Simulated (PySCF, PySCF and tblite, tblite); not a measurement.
# C₆H₉NO: a path driven as rotation about a bond, and NMR exchange

Aim: the barrier and rate of rotation about a bond in C₆H₉NO (`C=CC(=O)N(C)C=C`), and what it does to NMR lines.

Computed with tblite 0.8.0 (tight binding) and PySCF 2.14.0 (DFT, with response routines of our own); each step states its level. Atoms count from 0 throughout.

### Step 1. The starting structure

17 atoms, charge 0, multiplicity 1; geometry from: force field or distance geometry start.

Bonds of the start (Å): C0–C1 1.35, C0–H8 1.08, C0–H9 1.08, C1–C2 1.48, C1–H10 1.08, C2–N4 1.42, C2–O3 1.24, C5–H11 1.10, C5–H12 1.09, C5–H13 1.10, C6–C7 1.33, C6–H14 1.08, C7–H15 1.10, C7–H16 1.09, N4–C5 1.47, N4–C6 1.38.

### Step 2. GFN2-xTB relaxation, start minimum

Job settings and geometry (Å):

```
{"job": {"xc": "GFN2-xTB", "basis": "xTB", "kind": "relax"}, "charge": 0, "multiplicity": 1}
C      2.934500    -1.123400    -0.233300
C      1.603900    -1.020400    -0.466100
C      0.975000     0.308200    -0.620300
O      1.637100     1.254400    -1.068400
N     -0.397500     0.417000    -0.293500
C     -1.052600     1.674900    -0.673000
C     -1.109300    -0.524700     0.424400
C     -2.403600    -0.457000     0.744400
H      3.555300    -0.238700    -0.140600
H      3.403900    -2.088900    -0.140600
H      1.000800    -1.914000    -0.584100
H     -1.339900     2.209200     0.240900
H     -1.936700     1.463000    -1.269800
H     -0.390700     2.326300    -1.260800
H     -0.559500    -1.377600     0.799800
H     -2.870100    -1.250900     1.340500
H     -3.057600     0.354600     0.440700
```

On the command line:

```
$ OMP_NUM_THREADS=1 python ens_run.py task.json out
```

One launch serves the whole session.

Standard output:

```text
step      E/eV     max force
  0    -663.10300    1.828
  1    -663.16936    1.334
  2    -663.19979    0.406
  3    -663.21477    0.335
  4    -663.23085    0.438
  5    -663.23620    0.210
  6    -663.24150    0.189
  7    -663.24447    0.141
  8    -663.24570    0.087
  9    -663.24649    0.076
 10    -663.24735    0.102
 11    -663.24810    0.087
 12    -663.24876    0.064
 13    -663.24926    0.050
 14    -663.24959    0.059
 15    -663.24983    0.042
 16    -663.25002    0.032
 17    -663.25015    0.023
 18    -663.25025    0.030
 19    -663.25037    0.034
 20    -663.25054    0.032
 21    -663.25076    0.039
 22    -663.25101    0.039
 23    -663.25127    0.040
 24    -663.25155    0.052
 25    -663.25187    0.051
 26    -663.25219    0.043
 27    -663.25246    0.043
 28    -663.25271    0.036
 29    -663.25295    0.042
 30    -663.25321    0.044
 31    -663.25346    0.049
 32    -663.25373    0.050
 33    -663.25405    0.047
 34    -663.25440    0.042
 35    -663.25468    0.040
 36    -663.25487    0.032
 37    -663.25504    0.033
 38    -663.25519    0.033
 39    -663.25531    0.024
 40    -663.25540    0.021
 41    -663.25547    0.019
 42    -663.25552    0.022
 43    -663.25556    0.016
 44    -663.25560    0.014
 45    -663.25562    0.013
 46    -663.25566    0.016
 47    -663.25569    0.017
 48    -663.25574    0.016
 49    -663.25578    0.014
 50    -663.25582    0.015
 51    -663.25585    0.016
 52    -663.25589    0.016
 53    -663.25594    0.016
 54    -663.25599    0.020
 55    -663.25604    0.017
 56    -663.25608    0.016
 57    -663.25612    0.019
 58    -663.25617    0.019
 59    -663.25621    0.016
 60    -663.25624    0.011
 61    -663.25627    0.011
 62    -663.25630    0.016
 63    -663.25635    0.022
 64    -663.25641    0.027
 65    -663.25647    0.026
 66    -663.25652    0.022
 67    -663.25657    0.018
 68    -663.25660    0.019
 69    -663.25663    0.015
 70    -663.25664    0.009
 71    -663.25665    0.007
 72    -663.25666    0.011
 73    -663.25667    0.011
 74    -663.25668    0.009
 75    -663.25668    0.007
 76    -663.25669    0.009
 77    -663.25670    0.008
 78    -663.25670    0.010
 79    -663.25672    0.011
 80    -663.25673    0.011
 81    -663.25674    0.010
 82    -663.25675    0.008
 83    -663.25676    0.007
 84    -663.25677    0.010
 85    -663.25678    0.011
 86    -663.25680    0.011
 87    -663.25682    0.012
 88    -663.25685    0.013
 89    -663.25688    0.011
 90    -663.25691    0.010
 91    -663.25693    0.009
 92    -663.25694    0.008
 93    -663.25695    0.007
 94    -663.25696    0.006
 95    -663.25697    0.008
 96    -663.25698    0.010
 97    -663.25699    0.010
 98    -663.25701    0.007
 99    -663.25702    0.008
100    -663.25703    0.009
101    -663.25704    0.010
102    -663.25706    0.011
103    -663.25708    0.009
104    -663.25709    0.008
105    -663.25710    0.008
106    -663.25711    0.009
107    -663.25712    0.008
108    -663.25713    0.006
109    -663.25714    0.005
110    -663.25714    0.004
111    -663.25715    0.004
112    -663.25715    0.004
113    -663.25715    0.004
114    -663.25716    0.003
115    -663.25716    0.005
116    -663.25716    0.006
117    -663.25717    0.008
118    -663.25718    0.008
119    -663.25720    0.008
120    -663.25721    0.008
121    -663.25722    0.007
122    -663.25723    0.008
123    -663.25724    0.006
124    -663.25725    0.004
125    -663.25725    0.004
126    -663.25725    0.004
127    -663.25726    0.004
128    -663.25726    0.003
```

The energy fell by 0.154 eV, and the atoms moved 0.14 Å (root mean square).

### Step 3. Relaxed scan, rotation

Job settings and geometry (Å):

```
{"job": {"xc": "GFN2-xTB", "basis": "xTB", "coordinate": [["t", [1, 2, 4, 5], 0.25], ["t", [1, 2, 4, 6], 0.25], ["t", [3, 2, 4, 5], 0.25], ["t", [3, 2, 4, 6], 0.25]], "kind": "drive"}, "charge": 0, "multiplicity": 1}
C      2.824426    -1.142293    -0.142477
C      1.566094    -1.021757    -0.533223
C      0.939919     0.314623    -0.720270
O      1.548175     1.240507    -1.223049
N     -0.372392     0.441728    -0.334969
C     -1.060432     1.672744    -0.661652
C     -1.033705    -0.505374     0.428949
C     -2.313708    -0.459536     0.778255
H      3.408359    -0.271751     0.106348
H      3.308775    -2.099824    -0.051019
H      0.973278    -1.884283    -0.804716
H     -1.427412     2.155277     0.245249
H     -1.898516     1.471523    -1.330997
H     -0.347441     2.327551    -1.159745
H     -0.407719    -1.315656     0.772215
H     -2.731380    -1.237324     1.390274
H     -2.983318     0.325877     0.480844
```

Standard output:

```text
point  coordinate     E/eV
  0    -66.400     -663.21914
  1    -52.100     -663.10376
  2    -37.500     -662.93634
  3    -22.500     -662.72854
  4     -6.400     -662.58321
  5     10.100     -662.59832
  6     25.900     -662.75593
  7     40.800     -662.94449
  8     55.400     -663.09839
  9     69.700     -663.18258
 10     84.100     -663.19734
 11     98.600     -663.14843
```

The highest point is number 4, 14.7 kcal/mol above the first.

### Step 4. Nudged elastic band, leg 1

Changed since step 3:

```diff
@@ -1,2 +1,2 @@
-{"job": {"xc": "GFN2-xTB", "basis": "xTB", "coordinate": [["t", [1, 2, 4, 5], 0.25], ["t", [1, 2, 4, 6], 0.25], ["t", [3, 2, 4, 5], 0.25], ["t", [3, 2, 4, 6], 0.25]], "kind": "drive"}, "charge": 0, "multiplicity": 1}
+{"job": {"xc": "GFN2-xTB", "basis": "xTB", "kind": "neb"}, "charge": 0, "multiplicity": 1}
 C      2.824426    -1.142293    -0.142477
```

Standard output:

```text
image   E - E0 / eV
  0       0.0000
  1       0.1085
  2       0.4202
  3       0.6893
  4       0.4071
  5       0.1191
  6       0.0525
```

The highest point is number 3, 15.9 kcal/mol above the first.

### Step 5. Saddle search, leg 1

Job settings and geometry (Å):

```
{"job": {"xc": "GFN2-xTB", "basis": "xTB", "kind": "saddle"}, "charge": 0, "multiplicity": 1}
C      3.028881    -0.919244    -0.488308
C      1.705538    -0.848650    -0.569584
C      0.939091     0.133864     0.220385
O      1.415258     0.891904     1.023105
N     -0.467639     0.101428    -0.078453
C     -0.932836     1.243886    -0.839414
C     -1.279931    -0.414886     0.920385
C     -2.566118    -0.152052     1.113440
H      3.567705    -0.249345     0.162959
H      3.607022    -1.628683    -1.055632
H      1.124680    -1.495840    -1.209880
H     -1.169631     2.101679    -0.200398
H     -1.823055     0.955386    -1.397944
H     -0.153636     1.532289    -1.544260
H     -0.766358    -1.140611     1.538285
H     -3.113089    -0.672436     1.877322
H     -3.115882     0.561312     0.527992
```

Standard output:

```text
step      E/eV     max force
  0    -662.56793   0.0081
  1    -662.56899   0.0870
  2    -662.56884   0.0209
  3    -662.56932   0.0336
  4    -662.56935   0.0497
  5    -662.56921   0.0568
  6    -662.56946   0.0071
  7    -662.56947   0.0028
lowest wavenumbers (cm-1): -153.9 60.0 86.9 171.4 189.1 207.2
```

Point group C1; 1 imaginary mode, 154i cm⁻¹, carried by O3, C1, C5, C6. Steps downhill from it reached both ends.

### Step 6. Saddle search, other pyramid

Job settings and geometry (Å):

```
{"job": {"xc": "GFN2-xTB", "basis": "xTB", "kind": "saddle"}, "charge": 0, "multiplicity": 1}
C      3.028818    -0.936913    -0.445919
C      1.713983    -0.823926    -0.592349
C      0.935767     0.151361     0.194580
O      1.402806     0.918049     0.994480
N     -0.471770     0.100328    -0.101012
C     -1.131178    -1.084741     0.409909
C     -0.832729     0.583072    -1.351095
C     -1.891889     0.228265    -2.067155
H      3.551118    -0.307026     0.256755
H      3.615690    -1.644196    -1.006926
H      1.148468    -1.434620    -1.280399
H     -0.970644    -1.961005    -0.228102
H     -2.199396    -0.885091     0.485375
H     -0.741346    -1.295282     1.405634
H     -0.171549     1.367759    -1.696935
H     -2.111636     0.732671    -2.989567
H     -2.572360    -0.547580    -1.768882
```

Standard output:

```text
step      E/eV     max force
  0    -662.52714   0.3156
  1    -662.54123   0.0706
  2    -662.54199   0.0451
  3    -662.54172   0.0954
  4    -662.54224   0.0146
  5    -662.54227   0.0082
  6    -662.54229   0.0020
lowest wavenumbers (cm-1): -148.8 58.7 79.3 160.4 186.9 207.7
```

Point group C1; 1 imaginary mode, 149i cm⁻¹, carried by O3, C1, C5, C6. It was not shown to link both ends.

### Step 7. Shieldings, start: B3LYP/pcSseg-1

Job settings and geometry (Å):

```
{"job": {"kind": "nmr", "xc": "B3LYP", "basis": "pcSseg-1", "pop": false}, "charge": 0, "multiplicity": 1}
C      2.824426    -1.142293    -0.142477
C      1.566094    -1.021757    -0.533223
C      0.939919     0.314623    -0.720270
O      1.548175     1.240507    -1.223049
N     -0.372392     0.441728    -0.334969
C     -1.060432     1.672744    -0.661652
C     -1.033705    -0.505374     0.428949
C     -2.313708    -0.459536     0.778255
H      3.408359    -0.271751     0.106348
H      3.308775    -2.099824    -0.051019
H      0.973278    -1.884283    -0.804716
H     -1.427412     2.155277     0.245249
H     -1.898516     1.471523    -1.330997
H     -0.347441     2.327551    -1.159745
H     -0.407719    -1.315656     0.772215
H     -2.731380    -1.237324     1.390274
H     -2.983318     0.325877     0.480844
```

Standard output:

```text
coarse grid: 14248 points
cycle   1  E = -363.7083202424  dE =  1.241e+00  |g| = 9.540e-01  |ddm| = 3.707e+00
cycle   2  E = -362.9280031543  dE =  7.803e-01  |g| = 2.173e+00  |ddm| = 2.833e+00
cycle   3  E = -363.8748280369  dE = -9.468e-01  |g| = 2.613e-01  |ddm| = 2.295e+00
cycle   4  E = -363.8897117485  dE = -1.488e-02  |g| = 9.941e-02  |ddm| = 2.941e-01
cycle   5  E = -363.8917398502  dE = -2.028e-03  |g| = 3.144e-02  |ddm| = 8.715e-02
cycle   6  E = -363.8919662728  dE = -2.264e-04  |g| = 8.510e-03  |ddm| = 3.310e-02
cycle   7  E = -363.8919808552  dE = -1.458e-05  |g| = 3.639e-03  |ddm| = 8.546e-03
cycle   8  E = -363.8919838298  dE = -2.975e-06  |g| = 8.726e-04  |ddm| = 2.768e-03
final grid: 137800 points
cycle   9  E = -363.9661361867  dE = -4.198e-05  |g| = 7.936e-03  |ddm| = 3.049e-02
cycle  10  E = -363.9661143268  dE =  2.186e-05  |g| = 1.302e-02  |ddm| = 1.540e-02
cycle  11  E = -363.9661491524  dE = -3.483e-05  |g| = 3.264e-03  |ddm| = 1.162e-02
cycle  12  E = -363.9661511744  dE = -2.022e-06  |g| = 3.100e-04  |ddm| = 2.504e-03
cycle  13  E = -363.9661511873  dE = -1.290e-08  |g| = 2.165e-04  |ddm| = 4.491e-04
cycle  14  E = -363.9661511991  dE = -1.187e-08  |g| = 4.027e-05  |ddm| = 2.103e-04
cycle  15  E = -363.9661511995  dE = -3.598e-10  |g| = 1.238e-05  |ddm| = 3.669e-05
converged SCF energy = -363.9661511995

GIAO shielding tensors (ppm)
atom      isotropic    diamagn.    paramagn.     s11        s22        s33       span
  0 C       46.425     251.245    -204.820    -74.054     46.375    166.954    241.008
  1 C       41.637     259.546    -217.909    -78.620     55.290    148.241    226.861
  2 C       10.633     246.902    -236.270    -79.214     29.040     82.072    161.285
  3 O     -117.913     401.689    -519.602   -464.016   -207.006    317.284    781.300
  4 N       96.210     334.790    -238.580      7.293    120.572    160.766    153.473
  5 C      152.481     245.794     -93.313    125.694    155.131    176.619     50.925
  6 C       39.912     254.908    -214.995    -67.685     56.815    130.607    198.292
  7 C       87.666     254.884    -167.218      3.335     92.039    167.623    164.287
  8 H       25.429      30.799      -5.370     21.436     25.280     29.571      8.134
  9 H       25.963      28.237      -2.274     22.944     25.889     29.057      6.113
 10 H       25.166      32.945      -7.778     21.925     24.062     29.511      7.586
 11 H       29.563      31.041      -1.478     25.981     27.188     35.519      9.538
 12 H       29.351      30.302      -0.951     25.300     27.012     35.741     10.441
 13 H       26.667      30.915      -4.247     21.123     28.049     30.830      9.707
 14 H       24.848      34.608      -9.760     21.135     23.474     29.936      8.801
 15 H       27.527      30.194      -2.667     25.521     26.421     30.638      5.116
 16 H       27.526      32.361      -4.836     25.070     25.514     31.994      6.924
```

Wall time 17 s (1 thread of Intel Xeon 6975P-C, shared host); peak memory 0.83 GiB.

In short: HOMO -6.42 eV, LUMO -1.30 eV; dipole 2.47 D.

(Continued in part 2 of 2.)
